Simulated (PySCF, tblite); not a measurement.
**C5H9FGe: geometry, infrared bands and NMR shifts**

What infrared bands and NMR shifts should C5H9FGe (`C[C]1=C(CF)[CH2][GeH2]1`) show?

The runs use tblite 0.8.0 and PySCF 2.14.0, with density-fitted response routines of our own; the level of theory stands in each step. All values are computed, except where a source is named. Atoms count from 0, in the outputs and in this text.

### Step 1. Starting geometry

16 atoms, charge 0, multiplicity 1; geometry from: force field or distance geometry start.

Bonds of the start (Å): C0–C1 1.52, C1–C2 1.32, C2–C3 1.51, C3–F4 1.41, C2–C5 1.48, C5–Ge6 1.89, Ge6–C1 1.89, C0–H7 1.09, C0–H8 1.10, C0–H9 1.12, C3–H10 1.11, C3–H11 1.09, C5–H12 1.11, C5–H13 1.12, Ge6–H14 1.55, Ge6–H15 1.52.

### Step 2. Optimising the geometry with GFN2-xTB

The job: settings as JSON, then the geometry in Å.

```
{"job": {"kind": "relax", "xc": "GFN2-xTB", "basis": "xTB"}, "charge": 0, "multiplicity": 1}
C     -1.433500    -1.450400     0.372600
C     -0.641700    -0.178600     0.133800
C      0.619400     0.008600    -0.192500
C      1.716700    -0.976700    -0.495200
F      2.675100    -0.649200     0.488200
C      0.667900     1.485900    -0.222400
Ge    -1.152900     1.636600     0.261700
H     -1.830300    -1.729100    -0.600000
H     -0.754400    -2.223900     0.759600
H     -2.251700    -1.238600     1.111300
H      1.416100    -2.017400    -0.274400
H      2.065000    -0.809100    -1.512200
H      0.900900     1.896600    -1.229800
H      1.440600     1.868400     0.492400
H     -1.346500     2.203800     1.693200
H     -2.098300     2.182000    -0.797600
```

The run is started by

```console
> OMP_NUM_THREADS=1 python probes_run.py task.json out
```

One launch serves the whole session: the jobs run in the order shown.

What it wrote:

```text
step      E/eV     max force
  0    -594.84173    4.148
  1    -595.18723    2.036
  2    -595.27562    1.044
  3    -595.34977    0.560
  4    -595.40470    0.452
  5    -595.43140    0.370
  6    -595.45786    0.387
  7    -595.47567    0.326
  8    -595.48722    0.232
  9    -595.49354    0.169
 10    -595.49768    0.129
 11    -595.50040    0.119
 12    -595.50250    0.112
 13    -595.50435    0.107
 14    -595.50620    0.132
 15    -595.50777    0.114
 16    -595.50885    0.072
 17    -595.50958    0.064
 18    -595.51015    0.057
 19    -595.51065    0.058
 20    -595.51109    0.059
 21    -595.51148    0.048
 22    -595.51186    0.046
 23    -595.51222    0.050
 24    -595.51254    0.051
 25    -595.51285    0.041
 26    -595.51313    0.040
 27    -595.51337    0.041
 28    -595.51356    0.032
 29    -595.51370    0.032
 30    -595.51383    0.035
 31    -595.51394    0.028
 32    -595.51403    0.025
 33    -595.51409    0.019
 34    -595.51413    0.016
 35    -595.51418    0.017
 36    -595.51423    0.018
 37    -595.51430    0.019
 38    -595.51436    0.019
 39    -595.51443    0.019
 40    -595.51449    0.024
 41    -595.51457    0.026
 42    -595.51467    0.027
 43    -595.51477    0.027
 44    -595.51484    0.020
 45    -595.51489    0.017
 46    -595.51493    0.018
 47    -595.51499    0.024
 48    -595.51507    0.026
 49    -595.51518    0.027
 50    -595.51531    0.027
 51    -595.51547    0.031
 52    -595.51563    0.029
 53    -595.51578    0.030
 54    -595.51593    0.028
 55    -595.51607    0.033
 56    -595.51620    0.032
 57    -595.51630    0.025
 58    -595.51639    0.025
 59    -595.51649    0.024
 60    -595.51662    0.034
 61    -595.51677    0.033
 62    -595.51690    0.025
 63    -595.51700    0.023
 64    -595.51709    0.024
 65    -595.51718    0.024
 66    -595.51725    0.026
 67    -595.51730    0.023
 68    -595.51734    0.013
 69    -595.51738    0.013
 70    -595.51740    0.016
 71    -595.51744    0.015
 72    -595.51747    0.013
 73    -595.51750    0.014
 74    -595.51755    0.023
 75    -595.51759    0.022
 76    -595.51762    0.011
 77    -595.51764    0.009
```

Along the way: (not every step is listed)

```
step  energy from step 0 (eV)  largest force (eV/Å)
   0                   0.0000                4.1476
   1                  -0.3455                2.0356
   2                  -0.4339                1.0438
   3                  -0.5080                0.5599
   4                  -0.5630                0.4516
   5                  -0.5897                0.3704
   6                  -0.6161                0.3866
   7                  -0.6339                0.3262
   8                  -0.6455                0.2321
  14                  -0.6645                0.1318
  20                  -0.6694                0.0587
  26                  -0.6714                0.0401
  32                  -0.6723                0.0248
  38                  -0.6726                0.0194
  44                  -0.6731                0.0195
  50                  -0.6736                0.0269
  56                  -0.6745                0.0322
  62                  -0.6752                0.0253
  68                  -0.6756                0.0133
  72                  -0.6757                0.0133
  73                  -0.6758                0.0136
  74                  -0.6758                0.0228
  75                  -0.6759                0.0222
  76                  -0.6759                0.0114
  77                  -0.6759                0.0093
```

Distances of close pairs at the start and the end, largest changes first:

```
   bond  before (Å)  after (Å)  change (Å)
 C5–Ge6       1.890      2.000      +0.110
 C1–Ge6       1.890      1.973      +0.083
Ge6–H14       1.552      1.511      -0.041
  C0–H9       1.122      1.089      -0.034
  C2–C5       1.478      1.512      +0.033
  C3–F4       1.412      1.380      -0.032
 C5–H13       1.120      1.089      -0.031
  C0–C1       1.517      1.489      -0.028
```

The final coordinates are the input of the step that follows.

### Step 3. Infrared spectrum with GFN2-xTB

The job: settings as JSON, then the geometry in Å.

```
{"job": {"kind": "ir", "xc": "GFN2-xTB", "basis": "xTB"}, "charge": 0, "multiplicity": 1}
C     -1.421234    -1.507700     0.365744
C     -0.715036    -0.209479     0.185111
C      0.561129     0.032253    -0.144876
C      1.663052    -0.929697    -0.439621
F      2.802318    -0.602308     0.267015
C      0.779002     1.527134    -0.199794
Ge    -1.158409     1.711323     0.260079
H     -1.965100    -1.769103    -0.542754
H     -0.725018    -2.314306     0.591432
H     -2.144773    -1.431447     1.175607
H      1.403459    -1.956860    -0.163625
H      1.941472    -0.890155    -1.501263
H      1.107034     1.873626    -1.179620
H      1.505664     1.867364     0.536682
H     -1.563208     2.332451     1.576716
H     -2.077950     2.275849    -0.798242
```

What it wrote:

```text
mode    cm-1     km/mol
  1      35.2      4.19
  2      62.8      0.82
  3     100.3      1.80
  4     186.6      4.99
  5     233.8      2.66
  6     263.3      3.01
  7     320.0      9.42
  8     372.8     14.74
  9     425.4     26.67
 10     491.2     10.01
 11     525.3     15.06
 12     544.5    134.38
 13     597.2     19.63
 14     652.2      7.33
 15     741.5     51.87
 16     816.1    138.58
 17     821.9    166.50
 18     925.5      1.04
 19    1003.6     83.79
 20    1013.3     13.73
 21    1054.5      8.60
 22    1073.3      1.56
 23    1124.0      7.59
 24    1142.3     19.43
 25    1205.7     17.86
 26    1250.1      2.47
 27    1302.7     11.57
 28    1396.1      3.13
 29    1430.0      0.80
 30    1437.8      2.43
 31    1471.9      4.95
 32    1480.5      5.52
 33    1681.0      1.90
 34    1873.3    326.72
 35    1952.4    566.83
 36    2902.8     28.27
 37    2946.7     28.30
 38    2963.2     37.53
 39    2983.7     26.06
 40    2988.0     31.13
 41    3009.3     39.09
 42    3019.1     18.73
```

The strongest bands and the atoms that carry them (share of the mass-weighted mode):

```
cm⁻¹  km/mol                                 atoms
 544   134.4                    H14 44 %, H15 40 %
 742    51.9           H13 32 %, H12 27 %, C5 24 %
 816   138.6  C3 18 %, C5 17 %, H15 16 %, H14 15 %
 822   166.5           H15 33 %, H14 32 %, C5 11 %
1004    83.8                      C3 45 %, F4 32 %
1873   326.7                    H14 50 %, H15 49 %
1952   566.8                    H15 49 %, H14 49 %
3009    39.1                               H8 90 %
```

### Step 4. Shielding tensors: PBE0/pcSseg-1

Same as in step 3 but for these lines:

```diff
@@ -1,2 +1,2 @@
-{"job": {"kind": "ir", "xc": "GFN2-xTB", "basis": "xTB"}, "charge": 0, "multiplicity": 1}
+{"job": {"kind": "nmr", "xc": "PBE0", "basis": "pcSseg-1"}, "charge": 0, "multiplicity": 1}
 C     -1.421234    -1.507700     0.365744
```

Level: GIAO PBE0/pcSseg-1 NMR shielding, non-relativistic, gas phase.

What it wrote:

```text
coarse grid: 60864 points
cycle   1  E = -2371.7921850561  dE =  1.493e-01  |g| = 9.992e-01  |ddm| = 3.865e+00
cycle   2  E = -2371.7245404949  dE =  6.764e-02  |g| = 1.132e+00  |ddm| = 1.352e+00
cycle   3  E = -2371.8918012237  dE = -1.673e-01  |g| = 1.184e-01  |ddm| = 8.969e-01
cycle   4  E = -2371.8942619958  dE = -2.461e-03  |g| = 4.643e-02  |ddm| = 1.172e-01
cycle   5  E = -2371.8945996983  dE = -3.377e-04  |g| = 1.013e-02  |ddm| = 3.929e-02
cycle   6  E = -2371.8946188745  dE = -1.918e-05  |g| = 4.970e-03  |ddm| = 1.459e-02
cycle   7  E = -2371.8946250114  dE = -6.137e-06  |g| = 6.925e-04  |ddm| = 5.095e-03
final grid: 129032 points
cycle   8  E = -2371.8946399655  dE =  3.584e-08  |g| = 9.368e-04  |ddm| = 2.508e-03
cycle   9  E = -2371.8946396446  dE =  3.209e-07  |g| = 1.515e-03  |ddm| = 2.187e-03
cycle  10  E = -2371.8946401595  dE = -5.148e-07  |g| = 1.917e-04  |ddm| = 1.362e-03
cycle  11  E = -2371.8946401687  dE = -9.228e-09  |g| = 3.381e-05  |ddm| = 2.407e-04
cycle  12  E = -2371.8946401689  dE = -1.692e-10  |g| = 3.992e-06  |ddm| = 3.101e-05
converged SCF energy = -2371.8946401689

GIAO shielding tensors (ppm)
atom      isotropic    diamagn.    paramagn.     s11        s22        s33       span
  0 C      167.622     247.529     -79.907    150.465    165.355    187.045     36.579
  1 C       34.404     260.898    -226.493    -52.856     22.969    133.100    185.956
  2 C       26.881     264.143    -237.262    -77.732     38.238    120.137    197.869
  3 C      106.120     239.460    -133.340     77.687     86.008    154.664     76.976
  4 F      424.262     470.834     -46.572    397.370    419.755    455.661     58.292
  5 C      165.282     250.452     -85.169    150.243    160.325    185.279     35.036
  6 Ge    1476.581    2756.036   -1279.455   1409.764   1454.825   1565.153    155.389
  7 H       29.886      29.005       0.881     25.772     27.690     36.195     10.422
  8 H       29.457      30.444      -0.988     24.825     29.081     34.464      9.638
  9 H       29.816      28.992       0.824     25.131     28.768     35.549     10.418
 10 H       26.275      29.423      -3.148     21.980     26.970     29.876      7.897
 11 H       26.817      28.239      -1.422     23.040     26.966     30.446      7.406
 12 H       29.764      30.548      -0.784     25.730     27.599     35.965     10.235
 13 H       29.185      30.378      -1.192     25.246     27.485     34.824      9.578
 14 H       26.743      28.964      -2.221     21.043     21.437     37.751     16.708
 15 H       26.806      29.065      -2.258     21.074     21.639     37.705     16.631
```

Run time: 67 s. Hardware: 1 thread of Arm Neoverse N1, shared host; peak memory 0.99 GiB.

The references, computed at this level on geometries of the same kind, shield at (ppm): 1H TMS 31.72, 13C TMS 186.9, 19F CFCl3 170.9, 73Ge GeMe4 1331. Their shielding less the atom's gives the shift. The references are single molecules in the gas phase, so shifts against H2O, NH3, PH3, H3PO4 or CFCl3 are not on the usual liquid scales and can be off by tens of ppm. Atoms listed in one row are averaged.

```
     atoms                                                  environment  σ (ppm)  δ (ppm)
        C2                              fully substituted alkene carbon     26.9    160.0
        C1                              fully substituted alkene carbon     34.4    152.5
        C3                                  allylic sp3 CH2 bonded to F    106.1     80.8
        C5                                 allylic sp3 CH2 bonded to Ge    165.3     21.6
        C0                                        allylic methyl carbon    167.6     19.3
  H10, H11                   hydrogen on an allylic sp3 CH2 bonded to F    26.55     5.17
  H14, H15  hydrogen on a germanium bonded to 2 C, in a 4-membered ring    26.77     4.94
  H12, H13                  hydrogen on an allylic sp3 CH2 bonded to Ge    29.47     2.24
H7, H8, H9                         hydrogen on an allylic methyl carbon    29.72     2.00
        F4                                    fluorine on an sp3 carbon    424.3   -253.3
       Ge6           germanium bonded to 2 C, 2 H, in a 4-membered ring     1477     -146
```

Charges from the same density, by scheme (e):

```
atoms  Mulliken    IAO  Hirshfeld  ESP fit
   C0     -0.17  -0.43      -0.12    -0.53
   C1     -0.50  -0.22      -0.08    -0.08
   C2     -0.29  -0.01      -0.02     0.13
   C3      0.32   0.03       0.02     0.04
   F4     -0.34  -0.33      -0.13    -0.23
   C5     -0.37  -0.50      -0.16    -0.60
  Ge6      0.53   0.60       0.33     0.40
```

Mayer bond orders: C0–C1 1.13, C1–C2 1.67, C2–C3 1.06, C3–F4 0.89, C2–C5 0.99, C5–Ge6 0.95, Ge6–C1 0.90.

Ring of atoms C1, C2, C5, Ge6: NICS(0) 0.1, NICS(1) -2.4, NICS(1)zz 3.8 ppm (means of both faces).

The fields below are evaluated on a grid from the run's orbitals.

Frontier orbitals at PBE0/pcSseg-1, with the share of their density that lies nearest to each atom:

```
orbital  energy (eV)                 lies on
   HOMO        -7.23  C1, C2 about 34 % each
   LUMO        -0.04  C1, C2 about 30 % each
```

ELF in a plane through or near 8 of the atoms.

Values, 10 rows by 14 columns:
```
0.00 0.00 0.00 0.00 0.00 0.00 0.00 0.00 0.00 0.00 0.00 0.00 0.00 0.00
0.00 0.00 0.00 0.00 0.00 0.00 0.00 0.00 0.00 0.00 0.00 0.00 0.00 0.00
0.00 0.00 0.00 0.00 0.02 0.07 0.22 0.24 0.04 0.00 0.00 0.00 0.00 0.00
0.00 0.00 0.02 0.09 0.36 0.75 0.22 0.57 0.06 0.21 0.51 0.16 0.00 0.00
0.00 0.01 0.11 0.40 0.63 0.24 0.41 0.71 0.76 0.33 0.43 0.11 0.00 0.00
0.00 0.00 0.07 0.30 0.16 0.59 0.37 0.90 0.54 0.88 0.96 0.14 0.00 0.00
0.00 0.00 0.00 0.01 0.07 0.17 0.89 0.78 0.18 0.33 0.97 0.23 0.00 0.00
0.00 0.00 0.00 0.00 0.06 0.85 0.74 0.44 1.00 0.51 0.00 0.00 0.00 0.00
0.00 0.00 0.00 0.00 0.02 0.36 0.27 0.07 0.22 0.02 0.00 0.00 0.00 0.00
0.00 0.00 0.00 0.00 0.00 0.00 0.00 0.00 0.00 0.00 0.00 0.00 0.00 0.00
```
The map spans 11.1 Å across and 10.4 Å up, centred on the molecule. Atoms in the plane (x, y in Å): C0 (-0.2, -2.1), C1 (-0.4, -0.6), C2 (0.4, 0.4), C3 (1.9, 0.4), C5 (-0.4, 1.7), Ge6 (-2.0, 0.6), H8 (0.8, -2.3), H10 (2.3, -0.6).

log10 of the density (e/Å³) in the same plane.

Values, 10 rows by 14 columns:
```
-4.0 -4.0 -4.0 -4.0 -4.0 -4.0 -4.0 -4.0 -4.0 -4.0 -4.0 -4.0 -4.0 -4.0
-3.9 -4.0 -4.0 -4.0 -4.0 -3.5 -3.0 -2.9 -3.4 -4.0 -4.0 -4.0 -4.0 -4.0
-4.0 -4.0 -3.5 -2.9 -2.3 -1.8 -1.1 -1.1 -2.0 -2.8 -2.9 -3.8 -4.0 -4.0
-4.0 -3.2 -2.4 -1.7 -1.1 -0.6  0.2  0.0 -1.2 -1.0 -0.8 -1.7 -3.7 -4.0
-3.9 -2.6 -1.6 -0.5  1.6  0.4 -0.2  0.2  0.0  0.2 -0.1 -1.3 -3.1 -4.0
-4.0 -2.8 -1.9 -0.9 -0.2 -0.1  0.2  0.3 -0.2  0.2 -0.1 -1.6 -3.2 -4.0
-4.0 -3.7 -2.9 -2.3 -1.6 -0.9  0.1  0.0 -1.0 -1.1 -1.1 -2.2 -3.6 -4.0
-4.0 -4.0 -4.0 -3.4 -2.0 -0.8  0.2  0.2 -0.1 -1.6 -2.7 -3.6 -4.0 -4.0
-4.0 -4.0 -4.0 -4.0 -2.7 -1.8 -1.4 -1.5 -1.8 -2.7 -3.7 -4.0 -4.0 -4.0
-4.0 -4.0 -4.0 -4.0 -4.0 -3.4 -3.1 -3.2 -3.5 -4.0 -4.0 -4.0 -4.0 -4.0
```
The map spans 11.1 Å across and 10.4 Å up, centred on the molecule. Atoms in the plane (x, y in Å): C0 (-0.2, -2.1), C1 (-0.4, -0.6), C2 (0.4, 0.4), C3 (1.9, 0.4), C5 (-0.4, 1.7), Ge6 (-2.0, 0.6), H8 (0.8, -2.3), H10 (2.3, -0.6).

On the surface of density 0.002 e/bohr³ the electrostatic potential runs from -1.13 V near F4 to 1.01 V near Ge6.

### Step 5. Summary of results

| quantity | value |
| --- | --- |
| strongest single infrared mode (GFN2-xTB) | 1952 cm⁻¹, 567 km/mol |
| zero-point energy (GFN2-xTB) | 74.1 kcal/mol |
| 13C shifts against TMS (PBE0/pcSseg-1) | 160.0, 152.5, 80.8, 21.6, 19.3 ppm |
| 1H shifts against TMS (PBE0/pcSseg-1, means over atoms taken as alike) | 5.17, 4.94, 2.24, 2.00 ppm |
| 19F shifts against CFCl3 (PBE0/pcSseg-1) | -253.3 ppm |
| 73Ge shifts against GeMe4 (PBE0/pcSseg-1) | -146 ppm |
| surface potential, least and greatest | -1.13 V and 1.01 V |

**Reading.** Relaxing lowered the energy by 0.676 eV in 77 steps; the close pair that moved most is C5–Ge6, from 1.890 to 2.000 Å. No mode is imaginary among the 42: a minimum at this level. The strongest single mode, at 1952 cm⁻¹, moves mainly H15 and H14. GFN2-xTB is a fitted tight-binding method: band positions and strengths are rough. Its intensities can rank the bands wrongly. H10, H11 (mean) (hydrogen on an allylic sp3 CH2 bonded to F) lies farthest downfield among hydrogen, at 5.17 ppm; its carbon carries F, an electronegative neighbour. At PBE0/pcSseg-1: Shielding is most anisotropic at C2 (span 198 ppm, paramagnetic term -237 ppm). Spin-orbit coupling is left out, which matters for shieldings and couplings at and beside the heavy atoms.
